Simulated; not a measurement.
# Be4TeAs: one candidate of a structure search, part 4 of 4

Where does this trial cell of Be4TeAs go when cell and atoms are let free, and does the end survive a random kick?

DFT PBE, scalar-relativistic, plane waves, PAW. Earlier steps stand in the parts before.

### 8 The kicked end on a coarse mesh

The end of the kicked run is made exact in the group found at a tolerance of 0.05 Å and reduced to its primitive cell.

input.yaml reads:

```yaml
crystal:
  lattice:
    - [5.1034501513, 0.0, 0.0]
    - [0.6706686573, 5.5216517935, 0.0]
    - [1.9420333635, -0.1563117881, 7.5129101139]
  atoms:
    - { symbol: Be, position: [0.9347594239, 0.3471044899, 0.1201742862] }
    - { symbol: Be, position: [0.5486275092, 0.2090585712, 0.649480984] }
    - { symbol: Be, position: [0.2674052924, 0.5684047003, 0.0507253994] }
    - { symbol: Be, position: [0.2609694324, 0.940852686, 0.7328679694] }
    - { symbol: Be, position: [0.905596797, 0.6781887584, 0.2922499475] }
    - { symbol: Be, position: [0.7343442357, 0.5701553183, 0.9642279005] }
    - { symbol: Be, position: [0.1987310547, 0.3064515778, 0.2991418164] }
    - { symbol: Be, position: [0.1837625732, 0.3276713955, 0.8482582416] }
    - { symbol: Te, position: [0.988347116, 0.9924812439, 0.4991763864] }
    - { symbol: Te, position: [0.9327900326, 0.9421493383, 0.0267419561] }
    - { symbol: As, position: [0.5219873239, 0.5359625791, 0.2656211996] }
    - { symbol: As, position: [0.5226792091, 0.5815193413, 0.7513339127] }
basis:
  ecutwfc: 420
kpoints:
  mp_grid: { grid: [4, 4, 2] }
hamiltonian:
  xc: pbe
scf:
  occupations: { method: gaussian, width: 0.1 }
  lower_state_search: "off"
output:
  forces: true
  stress: true
  eigenvalues: true
```

Run with:

```bash
> dft run input.yaml --threads 1 --pin off --max-ram 2048MiB --backend cpu --events-out ev --progress --plain --runs-dir out
```

Output, cut to the lines that bear on the results:

```text
Warning: RAYON_NUM_THREADS=1 ignored (pool sized by the plan → 1); use --threads N
[...]
Pseudopotentials: kind: paw
Pseudopotential: Be, paw, valence charge 2, recommended cutoff 420 eV (normal), Be.paw
Pseudopotential: Te, paw, valence charge 16, recommended cutoff 420 eV (normal), Te.paw
Pseudopotential: As, paw, valence charge 15, recommended cutoff 420 eV (normal), As.paw
Functional definition: PBE
[...]
Crystal: 12 atoms, lattice volume = 211.710 Å³
[...]
  atom   5  Be    -0.01859833     0.01612747    -0.03233507
  atom   6  Be     0.00686884    -0.01493113    -0.00062565
  atom   7  Be     0.01882315    -0.01461009     0.01306293
  atom   8  Be     0.00311648     0.02285739     0.00536142
[...]
--- Stress (GPa, compression-positive) ---
        0.023210       0.039911       0.022841
        0.039912       0.183885      -0.006332
        0.022844      -0.006333      -0.012235
  P = ⅓ Tr σ = 0.0650 GPa (0.650 kbar)
--- Band table (eV; the first three rows and the last of 20) ---
[...]
```

Wall time 9.3 s (1 thread of Intel Xeon 6975P-C (Granite Rapids), shared host); peak memory 0.55 GiB.

Read-out: pressure 0.1 GPa, largest force 0.04 eV/Å, gap on this mesh none (metal). The relaxation goes to the converged mesh at once.

### 9 Final relaxation (after the kick)

input.yaml: that of step 8 with these lines changed.

```diff
@@ -21,3 +21,3 @@
 kpoints:
-  mp_grid: { grid: [4, 4, 2] }
+  mp_grid: { grid: [8, 8, 6] }
 hamiltonian:
@@ -26,3 +26,2 @@
   occupations: { method: gaussian, width: 0.1 }
-  lower_state_search: "off"
 output:
@@ -31 +30,6 @@
   eigenvalues: true
+relax:
+  adjacent_minimum: "off"
+  f_tol: 0.01
+  max_steps: 80
+  cell: { stress_tol: 0.05 }
```

Run with:

```bash
> dft run input.yaml --threads 1 --pin off --max-ram 2048MiB --backend cpu --events-out ev --progress --plain --runs-dir out
```

Output:

```text
Warning: RAYON_NUM_THREADS=1 ignored (pool sized by the plan → 1); use --threads N
[... 10 set-up lines as earlier in the session ...]
Crystal: 12 atoms, lattice volume = 211.710 Å³
Basis set: ecut = 420 eV, 4141 PW (Γ), exchange–correlation on 72×80×108 points (8 copies of the dense FFT grid, shifted against one another)
Bands: 51, of which v1, the nominal top of the filled ones, is band 39 counted from 1 (38 counted from 0)
[... 1 set-up line as earlier in the session ...]
Space group: P1 (ITA 1), of the structure as read, at distance tolerance 6.0e-5 Å
k-points: 196 of 384 (time reversal used)
[... 10 set-up lines as earlier in the session ...]
SCF iter   1: F=—  HF=-24411.499175 eV  |F-HF|=—  |Δ(HF+E_count)|=         —  Δρ=3.57e-3  dr2=4.94e-2  ethr=1.77e-3  ⟨swp⟩=10.8  Hψ=52709  notcnv=0  defer=115
preconditioner: auto → LDOS  [metal: Δε(μ)=0.006 eV  Ē_g=8.246 eV  σ=0.100 eV  W_gap=0.03  n_scr=40 (ndim 8)  ℏωp=15.7 eV  f_vac=0.014  D(μ)=1.81/eV (n_scr^D=4)  β→1.0]
SCF iter   2: F=—  HF=-24411.493911 eV  |F-HF|=—  |Δ(HF+E_count)|=   5.26e-3  Δρ=1.35e-3  dr2=1.01e-2  ethr=6.34e-5  ⟨swp⟩=2.0  Hψ=14887  notcnv=0  defer=302
SCF iter   3: F=—  HF=-24411.492505 eV  |F-HF|=—  |Δ(HF+E_count)|=   1.41e-3  Δρ=7.28e-4  dr2=3.77e-3  ethr=1.30e-5  ⟨swp⟩=2.0  Hψ=16581  notcnv=0  defer=302
SCF iter   4: F=—  HF=-24411.491682 eV  |F-HF|=—  |Δ(HF+E_count)|=   8.23e-4  Δρ=1.97e-4  dr2=2.39e-4  ethr=4.83e-6  ⟨swp⟩=2.0  Hψ=16560  notcnv=0  defer=302
SCF iter   5: F=—  HF=-24411.491651 eV  |F-HF|=—  |Δ(HF+E_count)|=   3.16e-5  Δρ=6.59e-5  dr2=2.52e-5  ethr=3.06e-7  ⟨swp⟩=2.0  Hψ=11863  notcnv=0  defer=302
SCF iter   6: F=—  HF=-24411.491717 eV  |F-HF|=—  |Δ(HF+E_count)|=   6.68e-5  Δρ=2.09e-5  dr2=1.93e-6  ethr=3.23e-8  ⟨swp⟩=2.0  Hψ=16993  notcnv=0  defer=259
SCF iter   7: F=—  HF=-24411.491718 eV  |F-HF|=—  |Δ(HF+E_count)|=   3.62e-7  Δρ=7.40e-6  dr2=1.84e-7  ethr=2.47e-9  ⟨swp⟩=2.0  Hψ=16665  notcnv=0  defer=251
SCF iter   8: F=-24411.491718 eV  HF=-24411.491718 eV  |F-HF|=1.20e-9  |Δ(HF+E_count)|=   3.54e-8  Δρ=2.67e-6  dr2=2.44e-8  ethr=1.28e-10  ⟨swp⟩=11.8  Hψ=46339  notcnv=0
SCF 1 converged in 8 iterations: F = -24411.491718 eV  dr2 = 2.44e-8
relax step   1: F+E_penalty+E_count = -24411.49171772 eV  Δ(F+E_penalty+E_count) = +0.000e0 eV  max|allowed force component| = 4.422e-2 eV/Å  Δτ_max = 0.0000 Å  P = -0.044 GPa  Ω = 211.710 Å³  (8 SCF iters, dr2 threshold 1.00e-7 eV, accepted)
Crystal: 12 atoms, lattice volume = 210.678 Å³
Basis set: ecut = 420 eV, 4131 PW (Γ), exchange–correlation on 72×80×108 points (8 copies of the dense FFT grid, shifted against one another)
[... 2 set-up lines as earlier in the session ...]
iter 1 solved again at ethr=7.08e-6 eV; its pass at ethr=3.10e-3 eV (dr2=5.53e-3 eV) is discarded
SCF iter   1: F=—  HF=-24411.495864 eV  |F-HF|=—  |Δ(HF+E_count)|=         —  Δρ=1.61e-3  dr2=5.51e-3  ethr=7.08e-6  ⟨swp⟩=2.2  Hψ=50275  notcnv=0
preconditioner: auto → LDOS  [metal: Δε(μ)=0.016 eV  Ē_g=8.248 eV  σ=0.100 eV  W_gap=0.09  n_scr=40 (ndim 8)  ℏωp=15.8 eV  f_vac=0.017  D(μ)=1.97/eV (n_scr^D=6)  β→1.0]
SCF iter   2: F=—  HF=-24411.495926 eV  |F-HF|=—  |Δ(HF+E_count)|=   6.23e-5  Δρ=5.56e-4  dr2=2.53e-3  ethr=7.07e-6  ⟨swp⟩=2.0  Hψ=13440  notcnv=0
SCF iter   3: F=—  HF=-24411.495389 eV  |F-HF|=—  |Δ(HF+E_count)|=   5.37e-4  Δρ=2.01e-4  dr2=2.84e-4  ethr=3.25e-6  ⟨swp⟩=2.0  Hψ=12863  notcnv=0
SCF iter   4: F=—  HF=-24411.495421 eV  |F-HF|=—  |Δ(HF+E_count)|=   3.21e-5  Δρ=5.10e-5  dr2=8.26e-6  ethr=3.64e-7  ⟨swp⟩=2.2  Hψ=14528  notcnv=0
SCF iter   5: F=—  HF=-24411.495422 eV  |F-HF|=—  |Δ(HF+E_count)|=   1.09e-6  Δρ=1.86e-5  dr2=1.24e-6  ethr=1.06e-8  ⟨swp⟩=2.0  Hψ=17359  notcnv=0
SCF iter   6: F=-24411.495423 eV  HF=-24411.495423 eV  |F-HF|=7.39e-8  |Δ(HF+E_count)|=   3.69e-7  Δρ=7.24e-6  dr2=1.80e-7  ethr=6.73e-10  ⟨swp⟩=7.5  Hψ=42387  notcnv=0
SCF 2 converged in 6 iterations: F = -24411.495423 eV  dr2 = 1.80e-7
relax step   2: F+E_penalty+E_count = -24411.49542284 eV  Δ(F+E_penalty+E_count) = -3.705e-3 eV  max|allowed force component| = 7.867e-2 eV/Å  Δτ_max = 0.0297 Å  P = +0.022 GPa  Ω = 210.678 Å³  energy of the carried Pulay correction = +1.507e-4 eV  (6 SCF iters, dr2 threshold 5.25e-7 eV, accepted)
```

Run time: 3.4 min. Hardware: 1 thread of Intel Xeon 6975P-C (Granite Rapids), shared host.

It was stopped at the time limit.

### 10 Results

What follows sums up all 4 parts. Changes of volume or cell count from the first structure of part 1.

| quantity | value |
| --- | --- |
| symmetry at the first end (tolerance 0.05 Å) | space group P-43m (No. 215) |
| conventional cell | a = 5.102 Å, b = 5.102 Å, c = 5.102 Å, α = 90.00°, β = 90.00°, γ = 90.00° |
| volume | 22.13 Å³/atom |
| energy over the elements | +0.95 eV/atom |
| gap on the mesh | none (metal) |

In words: The space group P-43m (No. 215) is kept, and the volume per atom grows by 2.9 % from the first guess. The formation energy is positive, so the separate elements lie lower. The kicked cell fell well below the first end on the coarse mesh, so that end is a saddle point or a shallow minimum. Spin-orbit coupling is left out for Te.
